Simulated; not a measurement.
# CsNa2: the cost of one run

Computed with an electronic-structure code (DFT PBE, scalar-relativistic, plane waves, PAW, unless a step's input says otherwise).

### Step 1. The structure to begin with

Symmetry: P6_3/mmc, No. 194, hexagonal system. The conventional cell has a = 6.425 Å, b = 6.425 Å, c = 7.889 Å, α = 90.00°, β = 90.00°, γ = 120.00°. Cs (site symmetry -6m2) is surrounded by 11 Na at 3.71 to 4.20 Å. Around Na (site symmetry -3m) lie 8 Na at 3.94 to 4.20 Å and 6 Cs at 4.20 Å. Around Na (site symmetry -6m2) lie 5 Cs at 3.71 to 3.94 Å and 6 Na at 4.20 Å.

As a file:

```xyz
6
Lattice="6.4252 0.0000 0.0000 -3.2126 5.5644 0.0000 0.0000 0.0000 7.8889" Properties=species:S:1:pos:R:3 pbc="T T T"
Cs    0.0000    3.7096    1.9722
Cs    3.2126    1.8548    5.9167
Na    0.0000    0.0000    0.0000
Na    0.0000    0.0000    3.9445
Na    0.0000    3.7096    5.9167
Na    3.2126    1.8548    1.9722
```

This is candidate A: Ni2In type (P6_3/mmc, No. 194).

(A quick probe on a coarse mesh, which set the mesh and smearing, is not shown.)

### Step 3. The relaxation (candidate A)

input.yaml

```yaml
crystal:
  lattice:
    - [6.4252402695, 0.0, 0.0]
    - [-3.2126201347, 5.5644212988, 0.0]
    - [0.0, 0.0, 7.8889467283]
  atoms:
    - { symbol: Cs, position: [0.3333333333, 0.6666666667, 0.25] }
    - { symbol: Cs, position: [0.6666666667, 0.3333333333, 0.75] }
    - { symbol: Na, position: [0.0, 0.0, 0.0] }
    - { symbol: Na, position: [0.0, 0.0, 0.5] }
    - { symbol: Na, position: [0.3333333333, 0.6666666667, 0.75] }
    - { symbol: Na, position: [0.6666666667, 0.3333333333, 0.25] }
basis:
  ecutwfc: 420
kpoints:
  mp_grid: { grid: [6, 6, 6] }
hamiltonian:
  xc: pbe
scf:
  occupations: { method: gaussian, width: 0.1 }
output:
  forces: true
  stress: true
  eigenvalues: true
relax:
  adjacent_minimum: "off"
  f_tol: 0.01
  max_steps: 80
  cell: { stress_tol: 0.05 }
```

Started as:

```console
$ dft run input.yaml --threads 1 --pin off --max-ram 2560MiB --backend cpu --events-out ev --progress --plain --runs-dir out
```

**Question.** How long does this run take on 1 thread of Intel Xeon Platinum 8488C (Sapphire Rapids), shared host, and how much memory does it need?

About 1.7 min, with a peak of 0.79 GiB.
